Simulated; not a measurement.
**NiSTe: the cell at several levels of theory**

Aim: relax NiSTe as a Janus 2H monolayer with PBE and r2SCAN and see how far the functionals disagree on the cell. This is a trial cell built on a prototype, not taken from a measured structure, and it needn't be the compound's ground state.

Program: an electronic-structure code. PAW datasets, plane waves, zero pressure. The structure was generated, not taken from experiment, and needn't be the ground state; spin polarisation is off.

## Step 1: The structure to begin with

The sheet's in-plane cell has a = 3.284 Å, b = 3.284 Å (γ = 120.0°), and its outermost atoms lie 3.21 Å apart along the normal. Ni has 3 Te at 2.48 Å and 3 S at 2.48 Å; S has 3 Ni at 2.48 Å; Te has 3 Ni at 2.48 Å.

Coordinates:

```xyz
3
Lattice="3.2835 0.0000 0.0000 -1.6418 2.8436 0.0000 0.0000 0.0000 18.0000" Properties=species:S:1:pos:R:3 pbc="T T F"
Ni    0.0000    1.8957    9.0000
S     1.6418    0.9479   10.6030
Te    1.6418    0.9479    7.3970
```
Two periodic directions, a and b.

## Step 2: Relaxation with PBE

Input file input.yaml:

```yaml
crystal:
  lattice:
    - [3.28351007, 0.0, 0.0]
    - [-1.641755035, 2.8436031342, 0.0]
    - [0.0, 0.0, 18.0]
  atoms:
    - { symbol: Ni, position: [0.3333333333, 0.6666666667, 0.5] }
    - { symbol: S, position: [0.6666666667, 0.3333333333, 0.5890540789] }
    - { symbol: Te, position: [0.6666666667, 0.3333333333, 0.4109459211] }
  periodic: [true, true, false]
kpoints:
  mp_grid: { grid: [12, 12, 1] }
hamiltonian:
  xc: pbe
scf:
  occupations: { method: fermi_dirac, width: 0.02 }
relax:
  f_tol: 0.005
  cell: {}
```

The run is started by

```bash
> dft run input.yaml --threads 4 --pin off --max-ram 5529MiB --backend cpu --events-out ev --progress --plain --runs-dir out
```

The log of the run:

```text
Warning: crystal.periodic: the lattice vector that does not repeat stood 0.000° off the slab's normal, 18.000 Å along it as the deck builds it. The run solves the slab on a vector along the normal, 30.212 Å long, with every atom where it was (on the deck's vector they left 14.79 Å outside them, and the widest stretch free of ions among them is 1.60 Å). A fractional position that the run reports is one of the run's cell, which starts as this one, and not of the deck's: it goes into a deck with that cell's vectors. The slab on that cell runs as it stands in a deck that lists each atom with its symbol and moment, types crystal.periodic and leaves out crystal.checkpoint, crystal.saddle_side, crystal.structure_sha256, crystal.space_group, crystal.setting, crystal.reduce_to_primitive, crystal.supercell, crystal.defects and each atom's wyckoff. Where those keys changed the vectors of the plane, lay the indices of each lattice_plane and lattice_line anew on these rows. Along the normal they count this vector already. An outside_sphere can name other atoms there (type this run's as sites). In the order of the run's atom list the slab is: crystal.lattice: [[3.28351007, 0.0, 0.0], [-1.641755035, 2.8436031342, 0.0], [0.0, -0.0, 30.211893680800003]]; position: [0.33333333330000003, 0.6666666667, 0.2978959245351641]; position: [0.6666666666999999, 0.3333333333, 0.35095361887025006]; position: [0.6666666666999999, 0.3333333333, 0.24483823020007822];
Warning: RAYON_NUM_THREADS=4 ignored (pool sized by the plan → 4); use --threads N
crystal.periodic: the lattice vector that does not repeat stood 0.000° off the slab's normal, 18.000 Å along it as the deck builds it. The run solves the slab on a vector along the normal, 30.212 Å long, with every atom where it was (on the deck's vector they left 14.79 Å outside them, and the widest stretch free of ions among them is 1.60 Å). A fractional position that the run reports is one of the run's cell, which starts as this one, and not of the deck's: it goes into a deck with that cell's vectors. The slab on that cell runs as it stands in a deck that lists each atom with its symbol and moment, types crystal.periodic and leaves out crystal.checkpoint, crystal.saddle_side, crystal.structure_sha256, crystal.space_group, crystal.setting, crystal.reduce_to_primitive, crystal.supercell, crystal.defects and each atom's wyckoff. Where those keys changed the vectors of the plane, lay the indices of each lattice_plane and lattice_line anew on these rows. Along the normal they count this vector already. An outside_sphere can name other atoms there (type this run's as sites). In the order of the run's atom list the slab is: crystal.lattice: [[3.28351007, 0.0, 0.0], [-1.641755035, 2.8436031342, 0.0], [0.0, -0.0, 30.211893680800003]]; position: [0.33333333330000003, 0.6666666667, 0.2978959245351641]; position: [0.6666666666999999, 0.3333333333, 0.35095361887025006]; position: [0.6666666666999999, 0.3333333333, 0.24483823020007822];
Engine: dft, aarch64-unknown-linux-gnu
Pseudopotentials: kind: paw
Pseudopotential: Ni, paw, valence charge 18, recommended cutoff 420 eV (normal), Ni.paw
Pseudopotential: S, paw, valence charge 6, recommended cutoff 420 eV (normal), S.paw
Pseudopotential: Te, paw, valence charge 16, recommended cutoff 420 eV (normal), Te.paw
Functional definition: PBE
  parameter kappa = 0.804
  parameter beta = 0.06672455060314922
  exchange = pbe_x(kappa = kappa, mu = beta*pi^2/3)
  correlation = pbe_c(beta = beta)
Crystal: 3 atoms, lattice volume = 282.088 Å³
Basis set: ecut = 420 eV, 5621 PW (Γ), exchange–correlation on 48×48×432 points (8 copies of the dense FFT grid, shifted against one another)
Bands: 24, of which v1, the nominal top of the filled ones, is band 20 counted from 1 (19 counted from 0)
Symmetry: 6 space group operations
Space group: P3m1 (ITA 156), of the structure as read, at distance tolerance 6.6e-5 Å
k-points: 19 of 144 (time reversal used)
Non-local potential: Ni, projectors of the file, l = 0: 3, l = 1: 2, l = 2: 3, l = 3: 1
Non-local potential: S, projectors of the file, l = 0: 2, l = 1: 2, l = 2: 2
Non-local potential: Te, projectors of the file, l = 0: 2, l = 1: 2, l = 2: 2, l = 3: 2
PAW form: soft (Blöchl's): semilocal exchange-correlation on the pseudo side does not see the compensation charge
PAW one-centre angular grid: Ni, 590 points (default); XC on 64 Gauss nodes
PAW one-centre angular grid: S, 110 points (default); XC on 64 Gauss nodes
PAW one-centre angular grid: Te, 590 points (default); XC on 64 Gauss nodes
Initial density: superposition of atomic densities (neutral atoms: chi_scale 0, normalization atom), corrected by the library's trained network
Initial wavefunctions: pseudopotential atomic-orbital guess
Functional: x = pbe(κ = 0.804, μ = 0.2195149727645171), c = pbe(β = 0.06672455060314922)
SCF iter   1: F=—  HF=-13721.179839 eV  |F-HF|=—  |Δ(HF+E_count)|=         —  Δρ=3.17e-3  dr2=1.19e-1  ethr=1.77e-3  ⟨swp⟩=17.6  Hψ=3936  notcnv=0
preconditioner: auto → LDOS  [metal: Δε(μ)=0.026 eV  Ē_g=7.247 eV  σ=0.020 eV  W_gap=0.29  n_scr=18 (ndim 8)  ℏωp=10.4 eV  f_vac=0.762  D(μ)=6.08/eV (n_scr^D=18)  β→1.0]
SCF iter   2: F=—  HF=-13721.178471 eV  |F-HF|=—  |Δ(HF+E_count)|=   1.37e-3  Δρ=1.47e-3  dr2=5.02e-2  ethr=2.98e-4  ⟨swp⟩=3.3  Hψ=958  notcnv=0  defer=4
SCF iter   3: F=—  HF=-13721.178175 eV  |F-HF|=—  |Δ(HF+E_count)|=   2.95e-4  Δρ=1.76e-3  dr2=1.88e-2  ethr=1.26e-4  ⟨swp⟩=3.4  Hψ=725  notcnv=0  defer=4
SCF iter   4: F=—  HF=-13721.177095 eV  |F-HF|=—  |Δ(HF+E_count)|=   1.08e-3  Δρ=1.08e-3  dr2=5.18e-3  ethr=4.70e-5  ⟨swp⟩=4.1  Hψ=910  notcnv=0  defer=4
SCF iter   5: F=—  HF=-13721.176737 eV  |F-HF|=—  |Δ(HF+E_count)|=   3.58e-4  Δρ=2.61e-4  dr2=2.47e-4  ethr=1.30e-5  ⟨swp⟩=3.1  Hψ=819  notcnv=0  defer=4
SCF iter   6: F=—  HF=-13721.176768 eV  |F-HF|=—  |Δ(HF+E_count)|=   3.13e-5  Δρ=5.75e-5  dr2=3.16e-5  ethr=6.19e-7  ⟨swp⟩=3.4  Hψ=970  notcnv=0  defer=4
SCF iter   7: F=—  HF=-13721.176765 eV  |F-HF|=—  |Δ(HF+E_count)|=   3.37e-6  Δρ=2.15e-5  dr2=2.30e-6  ethr=7.90e-8  ⟨swp⟩=3.7  Hψ=1012  notcnv=0  defer=4
SCF iter   8: F=—  HF=-13721.176768 eV  |F-HF|=—  |Δ(HF+E_count)|=   3.10e-6  Δρ=1.38e-5  dr2=8.75e-7  ethr=5.74e-9  ⟨swp⟩=3.1  Hψ=929  notcnv=0  defer=4
SCF iter   9: F=—  HF=-13721.176768 eV  |F-HF|=—  |Δ(HF+E_count)|=   4.74e-7  Δρ=5.81e-6  dr2=1.08e-7  ethr=2.19e-9  ⟨swp⟩=2.6  Hψ=876  notcnv=0  defer=4
SCF iter  10: F=-13721.176769 eV  HF=-13721.176768 eV  |F-HF|=1.87e-7  |Δ(HF+E_count)|=   7.98e-7  Δρ=2.78e-6  dr2=3.19e-8  ethr=2.50e-10  ⟨swp⟩=6.9  Hψ=2066  notcnv=0
SCF 1 converged in 10 iterations: F = -13721.176769 eV  dr2 = 3.19e-8
relax step   1: F+E_penalty+E_count = -13721.17676853 eV  Δ(F+E_penalty+E_count) = +0.000e0 eV  max|allowed force component| = 2.190e0 eV/Å  Δτ_max = 0.0000 Å  P = +2.344 N/m  Ω = 282.088 Å³  fix = [c, alpha, beta]  reactions: c +0.000 N/m  (10 SCF iters, dr2 threshold 1.00e-7 eV, accepted)
Crystal: 3 atoms, lattice volume = 304.669 Å³
Basis set: ecut = 420 eV, 5945 PW (Γ), exchange–correlation on 48×48×432 points (8 copies of the dense FFT grid, shifted against one another)
Initial density: handed on by an earlier stage of this run
Initial wavefunctions: those handed on with the density
iter 1 solved again at ethr=2.58e-4 eV; its pass at ethr=3.10e-3 eV (dr2=1.03e-1 eV) is discarded
SCF iter   1: F=—  HF=-13721.605540 eV  |F-HF|=—  |Δ(HF+E_count)|=         —  Δρ=1.10e-2  dr2=1.02e-1  ethr=2.58e-4  ⟨swp⟩=2.1  Hψ=4134  notcnv=0
preconditioner: auto → LDOS  [metal: Δε(μ)=0.026 eV  Ē_g=7.322 eV  σ=0.020 eV  W_gap=0.32  n_scr=18 (ndim 8)  ℏωp=10.0 eV  f_vac=0.772  D(μ)=4.59/eV (n_scr^D=14)  β→1.0]
SCF iter   2: F=—  HF=-13721.615806 eV  |F-HF|=—  |Δ(HF+E_count)|=   1.03e-2  Δρ=3.94e-3  dr2=4.09e-2  ethr=2.55e-4  ⟨swp⟩=3.3  Hψ=966  notcnv=0
SCF iter   3: F=—  HF=-13721.604894 eV  |F-HF|=—  |Δ(HF+E_count)|=   1.09e-2  Δρ=8.27e-4  dr2=4.87e-3  ethr=1.02e-4  ⟨swp⟩=4.0  Hψ=1130  notcnv=0
SCF iter   4: F=—  HF=-13721.604848 eV  |F-HF|=—  |Δ(HF+E_count)|=   4.61e-5  Δρ=1.27e-3  dr2=3.64e-3  ethr=1.22e-5  ⟨swp⟩=3.5  Hψ=1108  notcnv=0
SCF iter   5: F=—  HF=-13721.604612 eV  |F-HF|=—  |Δ(HF+E_count)|=   2.36e-4  Δρ=8.06e-4  dr2=1.56e-3  ethr=9.10e-6  ⟨swp⟩=1.8  Hψ=519  notcnv=0
SCF iter   6: F=—  HF=-13721.604668 eV  |F-HF|=—  |Δ(HF+E_count)|=   5.56e-5  Δρ=3.89e-4  dr2=4.45e-4  ethr=3.91e-6  ⟨swp⟩=2.8  Hψ=782  notcnv=0
SCF iter   7: F=—  HF=-13721.604723 eV  |F-HF|=—  |Δ(HF+E_count)|=   5.58e-5  Δρ=1.90e-4  dr2=1.13e-4  ethr=1.11e-6  ⟨swp⟩=2.3  Hψ=624  notcnv=0
SCF iter   8: F=—  HF=-13721.604667 eV  |F-HF|=—  |Δ(HF+E_count)|=   5.61e-5  Δρ=3.36e-5  dr2=2.25e-5  ethr=2.82e-7  ⟨swp⟩=2.5  Hψ=739  notcnv=0
SCF iter   9: F=—  HF=-13721.604668 eV  |F-HF|=—  |Δ(HF+E_count)|=   7.10e-7  Δρ=3.29e-5  dr2=3.52e-6  ethr=5.63e-8  ⟨swp⟩=2.5  Hψ=684  notcnv=0
SCF iter  10: F=-13721.604668 eV  HF=-13721.604668 eV  |F-HF|=1.43e-7  |Δ(HF+E_count)|=   2.27e-9  Δρ=3.52e-6  dr2=7.75e-8  ethr=7.50e-10  ⟨swp⟩=5.6  Hψ=2677  notcnv=0
SCF 2 converged in 10 iterations: F = -13721.604668 eV  dr2 = 7.75e-8
relax step   2: F+E_penalty+E_count = -13721.60466814 eV  Δ(F+E_penalty+E_count) = -4.279e-1 eV  max|allowed force component| = 1.300e0 eV/Å  Δτ_max = 0.1693 Å  P = +0.571 N/m  Ω = 304.669 Å³  energy of the carried Pulay correction = -8.401e-4 eV  fix = [c, alpha, beta]  reactions: c +0.000 N/m  (10 SCF iters, dr2 threshold 3.00e-7 eV, accepted)
Crystal: 3 atoms, lattice volume = 309.352 Å³
Basis set: ecut = 420 eV, 6017 PW (Γ), exchange–correlation on 48×48×432 points (8 copies of the dense FFT grid, shifted against one another)
iter 1 solved again at ethr=8.85e-4 eV; its pass at ethr=3.10e-3 eV (dr2=3.54e-1 eV) is discarded
SCF iter   1: F=—  HF=-13721.791149 eV  |F-HF|=—  |Δ(HF+E_count)|=         —  Δρ=1.52e-2  dr2=3.56e-1  ethr=8.85e-4  ⟨swp⟩=2.0  Hψ=3681  notcnv=0
preconditioner: auto → LDOS  [insulator: Δε(μ)=0.061 eV  Ē_g=7.764 eV  σ=0.020 eV  W_gap=0.63  n_scr=18 (ndim 8)  ℏωp=9.9 eV  f_vac=0.781  D(μ)=1.71/eV (n_scr^D=8)  ε∞_Penn≈2.6  β→1.0]
SCF iter   2: F=—  HF=-13721.810712 eV  |F-HF|=—  |Δ(HF+E_count)|=   1.96e-2  Δρ=9.78e-3  dr2=2.47e-1  ethr=8.85e-4  ⟨swp⟩=4.6  Hψ=1092  notcnv=0
SCF iter   3: F=—  HF=-13721.791026 eV  |F-HF|=—  |Δ(HF+E_count)|=   1.97e-2  Δρ=3.63e-3  dr2=2.61e-2  ethr=6.17e-4  ⟨swp⟩=4.3  Hψ=1164  notcnv=0  defer=2
SCF iter   4: F=—  HF=-13721.787725 eV  |F-HF|=—  |Δ(HF+E_count)|=   3.30e-3  Δρ=3.69e-4  dr2=3.96e-4  ethr=6.53e-5  ⟨swp⟩=3.8  Hψ=924  notcnv=0  defer=2
SCF iter   5: F=—  HF=-13721.788218 eV  |F-HF|=—  |Δ(HF+E_count)|=   4.93e-4  Δρ=1.85e-4  dr2=9.74e-5  ethr=9.91e-7  ⟨swp⟩=3.2  Hψ=1096  notcnv=0  defer=2
SCF iter   6: F=—  HF=-13721.788231 eV  |F-HF|=—  |Δ(HF+E_count)|=   1.34e-5  Δρ=5.53e-5  dr2=7.25e-6  ethr=2.44e-7  ⟨swp⟩=2.3  Hψ=818  notcnv=0  defer=2
SCF iter   7: F=—  HF=-13721.788268 eV  |F-HF|=—  |Δ(HF+E_count)|=   3.63e-5  Δρ=1.38e-5  dr2=8.63e-7  ethr=1.81e-8  ⟨swp⟩=3.3  Hψ=901  notcnv=0  defer=2
SCF iter   8: F=-13721.788268 eV  HF=-13721.788268 eV  |F-HF|=2.51e-7  |Δ(HF+E_count)|=   2.13e-7  Δρ=4.43e-6  dr2=4.37e-8  ethr=7.50e-10  ⟨swp⟩=6.8  Hψ=2197  notcnv=0
SCF 3 converged in 8 iterations: F = -13721.788268 eV  dr2 = 4.37e-8
relax step   3: F+E_penalty+E_count = -13721.78826798 eV  Δ(F+E_penalty+E_count) = -1.836e-1 eV  max|allowed force component| = 5.316e-1 eV/Å  Δτ_max = 0.1947 Å  P = +3.127 N/m  Ω = 309.352 Å³  energy of the carried Pulay correction = -1.006e-3 eV  fix = [c, alpha, beta]  reactions: c +0.000 N/m  (8 SCF iters, dr2 threshold 3.00e-7 eV, accepted)
[... from here on, the SCF cycles and remarks between the steps are left out ...]
relax step   4: F+E_penalty+E_count = -13721.83667001 eV  Δ(F+E_penalty+E_count) = -4.840e-2 eV  max|allowed force component| = 9.401e-2 eV/Å  Δτ_max = 0.0050 Å  P = +0.006 N/m  Ω = 325.992 Å³  energy of the carried Pulay correction = -1.576e-3 eV  fix = [c, alpha, beta]  reactions: c +0.000 N/m  (7 SCF iters, dr2 threshold 3.00e-7 eV, accepted)
relax step   5: F+E_penalty+E_count = -13721.83735794 eV  Δ(F+E_penalty+E_count) = -6.879e-4 eV  max|allowed force component| = 3.422e-2 eV/Å  Δτ_max = 0.0078 Å  P = +0.000 N/m  Ω = 326.438 Å³  energy of the carried Pulay correction = -1.591e-3 eV  fix = [c, alpha, beta]  reactions: c +0.000 N/m  (5 SCF iters, dr2 threshold 3.00e-7 eV, accepted)
relax step   6: F+E_penalty+E_count = -13721.83758853 eV  Δ(F+E_penalty+E_count) = -2.306e-4 eV  max|allowed force component| = 1.677e-2 eV/Å  Δτ_max = 0.0048 Å  P = -0.017 N/m  Ω = 326.000 Å³  energy of the carried Pulay correction = -1.577e-3 eV  fix = [c, alpha, beta]  reactions: c -0.000 N/m  (7 SCF iters, dr2 threshold 7.32e-8 eV, accepted)
relax step   7: F+E_penalty+E_count = -13721.83769458 eV  Δ(F+E_penalty+E_count) = -1.060e-4 eV  max|allowed force component| = 5.262e-3 eV/Å  Δτ_max = 0.0061 Å  P = -0.003 N/m  Ω = 325.116 Å³  energy of the carried Pulay correction = -1.547e-3 eV  fix = [c, alpha, beta]  reactions: c -0.000 N/m  (7 SCF iters, dr2 threshold 1.76e-8 eV, accepted)
relax step   8: F+E_penalty+E_count = -13721.83769636 eV  Δ(F+E_penalty+E_count) = -1.783e-6 eV  max|allowed force component| = 8.568e-4 eV/Å  Δτ_max = 0.0011 Å  P = +0.003 N/m  Ω = 325.195 Å³  energy of the carried Pulay correction = -1.550e-3 eV  fix = [c, alpha, beta]  reactions: c +0.000 N/m  (7 SCF iters, dr2 threshold 1.73e-9 eV, accepted)
relax step   9: F+E_penalty+E_count = -13721.84116892 eV  Δ(F+E_penalty+E_count) = -3.473e-3 eV  max|allowed force component| = 1.414e-3 eV/Å  Δτ_max = 0.0000 Å  P = +0.092 N/m  Ω = 325.195 Å³  fix = [c, alpha, beta]  reactions: c +0.000 N/m  stress off target by 9.24e-2 N/m on what of the cell is left free  SCF on the basis re-selected at this cell (its energy is not comparable with the rows above)  (11 SCF iters)
relax step  10: F+E_penalty+E_count = -13721.84125274 eV  Δ(F+E_penalty+E_count) = -8.381e-5 eV  max|allowed force component| = 2.879e-3 eV/Å  Δτ_max = 0.0036 Å  P = +0.008 N/m  Ω = 326.296 Å³  energy of the carried Pulay correction = -3.700e-5 eV  fix = [c, alpha, beta]  reactions: c +0.000 N/m  (7 SCF iters, dr2 threshold 1.22e-8 eV, accepted)
iter 1 solved again at ethr=6.54e-6 eV; its pass at ethr=3.10e-3 eV (dr2=2.62e-3 eV) is discarded
SCF iter   1: F=—  HF=-13721.839962 eV  |F-HF|=—  |Δ(HF+E_count)|=         —  Δρ=4.74e-5  dr2=1.66e-7  ethr=6.54e-6  ⟨swp⟩=4.1  Hψ=4904  notcnv=0
eigensolver tolerance schedule: the retry pair's looser diagonalisation over-reported the residual by 15707.09 of it (diagonalisation noise at an unbounded share of the residual, at the tolerance the schedule requests for it); recorded, not acted on — ethr = c·dr2/N_el stays at c = 1.0e-1
preconditioner: auto → LDOS  [metal: Δε(μ)=0.048 eV  Ē_g=7.454 eV  σ=0.020 eV  W_gap=0.49  n_scr=18 (ndim 8)  ℏωp=9.6 eV  f_vac=0.781  D(μ)=2.38/eV (n_scr^D=10)  β→1.0]
SCF iter   2: F=—  HF=-13721.841285 eV  |F-HF|=—  |Δ(HF+E_count)|=   1.32e-3  Δρ=7.02e-6  dr2=1.62e-7  ethr=4.16e-10  ⟨swp⟩=6.2  Hψ=2198  notcnv=0
SCF iter   3: F=—  HF=-13721.841285 eV  |F-HF|=—  |Δ(HF+E_count)|=   1.86e-7  Δρ=1.33e-6  dr2=5.53e-9  ethr=4.06e-10  ⟨swp⟩=2.9  Hψ=832  notcnv=0
SCF iter   4: F=—  HF=-13721.841285 eV  |F-HF|=—  |Δ(HF+E_count)|=   1.59e-7  Δρ=3.03e-6  dr2=2.02e-8  ethr=1.38e-11  ⟨swp⟩=3.1  Hψ=1054  notcnv=0
SCF iter   5: F=—  HF=-13721.841285 eV  |F-HF|=—  |Δ(HF+E_count)|=   9.25e-9  Δρ=4.37e-7  dr2=1.23e-9  ethr=1.38e-11  ⟨swp⟩=3.5  Hψ=969  notcnv=0
SCF iter   6: F=—  HF=-13721.841285 eV  |F-HF|=—  |Δ(HF+E_count)|=   2.46e-8  Δρ=4.68e-7  dr2=5.43e-10  ethr=3.08e-12  ⟨swp⟩=2.6  Hψ=844  notcnv=0
SCF iter   7: F=—  HF=-13721.841285 eV  |F-HF|=—  |Δ(HF+E_count)|=   2.16e-8  Δρ=1.08e-7  dr2=4.31e-11  ethr=1.36e-12  ⟨swp⟩=3.5  Hψ=923  notcnv=0
SCF iter   8: F=-13721.841285 eV  HF=-13721.841285 eV  |F-HF|=2.23e-9  |Δ(HF+E_count)|=   1.58e-8  Δρ=1.35e-8  dr2=5.68e-13  ethr=1.00e-12  ⟨swp⟩=9.1  Hψ=2641  notcnv=0
SCF 11 converged in 8 iterations: F = -13721.841285 eV  dr2 = 5.68e-13
relax step  11: F+E_penalty+E_count = -13721.84128484 eV  Δ(F+E_penalty+E_count) = -3.211e-5 eV  max|allowed force component| = 2.898e-3 eV/Å  Δτ_max = 0.0000 Å  P = +0.007 N/m  Ω = 326.296 Å³  fix = [c, alpha, beta]  reactions: c +0.000 N/m  stress off target by 7.45e-3 N/m on what of the cell is left free  SCF on the basis re-selected at this cell (its energy is not comparable with the rows above)  (8 SCF iters)
basis re-selected at this cell: Δ(F+E_penalty+E_count) = -3.211e-5 eV, ΔP = -0.001 N/m vs the last step (what re-selecting the basis moved, of the pressure what is left beyond the Pulay correction that the steps carried, after the strain that the cell walked since its last selection, with what the two solves' SCF thresholds leave and, on support functions, any second-order correction that the steps lacked; it is no measure of the basis error at this ecutwfc). This SCF's stress stands 7.45e-3 N/m from its target on what of the cell is left free (relax.cell.stress_2d_tol is 5.00e-2 N/m) and its largest allowed force component is 2.90e-3 eV/Å (relax.f_tol is 5.00e-3 eV/Å): within both
SCF converged after 8 iterations
Free energy (F): -13721.841285 eV
Harris-Foulkes:  -13721.841285 eV  (|F-HF|=2.23e-9)
Internal energy: -13721.838122 eV  (E = F + TS)
E sigma→0 (E₀):  -13721.839703 eV
Entropy (-TS):   -0.003163 eV (-1.054 meV/atom)
Fermi energy:    -4.268037 eV
--- Per-component energies (eV) ---
  E_band       = -1248.179827
  E_kinetic    = 569.604946
  E_local      = -90101.354131  (includes V_loc(G=0)·N_el)
  E_nonlocal   = 357.511559
  E_hartree    = 44570.574126
  E_xc         = -305.128668
  E_vxc        = -299.514183  (∫ρ·V_xc dr)
  E_paw        = -6895.345217  (= ΣΔE_a)
  E_vpaw       = -915.576602  (= ΣTr[D̂ρ^β])
  E_aug_tail   = 0.000337  (compensation charges beyond the density's cutoff)
  E_ewald      = 38082.298927
  E_smearing   = -0.003163  (= −TS)
  E_closure    = 0.000000  (closes the sum)
  Σ components = -13721.841285   (vs F -13721.841285, Δ=0.00e0)
--- Forces (eV/Å), atoms counted from 1 ---
  atom   1  Ni     0.00000000     0.00000000     0.00034199
  atom   2  S      0.00000000     0.00000000    -0.00289761
  atom   3  Te    -0.00000000    -0.00000000     0.00255641
  max |Σ_I F_I| component: 7.91e-7 eV/Å
--- 2D stress c σ (N/m, compression-positive) ---
        0.007449      -0.000000       0.000000
       -0.000000       0.007449       0.000000
        0.000000       0.000000       0.000000
  P = ½ c Tr σ = 0.0074 N/m
--- Relaxed structure (9 steps of the walk, 9 accepted, 2 SCFs on fresh bases) ---
  F+E_penalty+E_count = -13721.84128484 eV   max|allowed force component| = 2.898e-3 eV/Å   (the final SCF, on the basis selected at the relaxed cell)
  cell:  # Å, volume = 326.2957 Å³
    - [3.531436534511882, 0.0, -4.0924005370984375e-128]
    - [-1.765718267255941, 3.0583137507397713, -2.6465676762969695e-128]
    - [-3.7654573091079555e-127, -4.9858366138774045e-127, 30.211893680800003]
  atoms:
    - { symbol: Ni, position: [0.33333333333333337, 0.6666666666666666, 0.30462536423596315] }
    - { symbol: S, position: [0.6666666666666666, 0.33333333333333337, 0.3385343330223279] }
    - { symbol: Te, position: [0.6666666666666666, 0.33333333333333337, 0.2505280763472014] }
```

It took 43 s on 4 threads of Arm Neoverse V1, shared host; peak memory 0.64 GiB.

Step by step:

| step | energy change (meV/atom) | largest force (eV/Å) | area (Å²/atom) |
| --- | --- | --- | --- |
| 1 | 0.0 | 2.1902 | 3.112 |
| 2 | -142.6 | 1.3003 | 3.361 |
| 3 | -203.8 | 0.5316 | 3.413 |
| 4 | -220.0 | 0.0940 | 3.597 |
| 5 | -220.2 | 0.0342 | 3.602 |
| 6 | -220.3 | 0.0168 | 3.597 |
| 7 | -220.3 | 0.0053 | 3.587 |
| 8 | -220.3 | 0.0009 | 3.588 |
| 9 | -221.5 | 0.0014 | 3.588 |
| 10 | -221.5 | 0.0029 | 3.600 |
| 11 | -221.5 | 0.0029 | 3.600 |

The table lists every geometry solved, with passes on a fresh basis, whose energies don't compare exactly with the rows above.

|  | before | after | change |
| --- | --- | --- | --- |
| a (Å) | 3.284 | 3.531 | +7.55 % |
| area (Å²/atom) | 3.112 | 3.600 | +15.67 % |
| shortest distance (Å) | 2.483 | 2.282 | -8.09 % |
| thickness (Å) | 3.206 | 2.659 | -0.547 Å |

(Continued in part 2 of 2.)
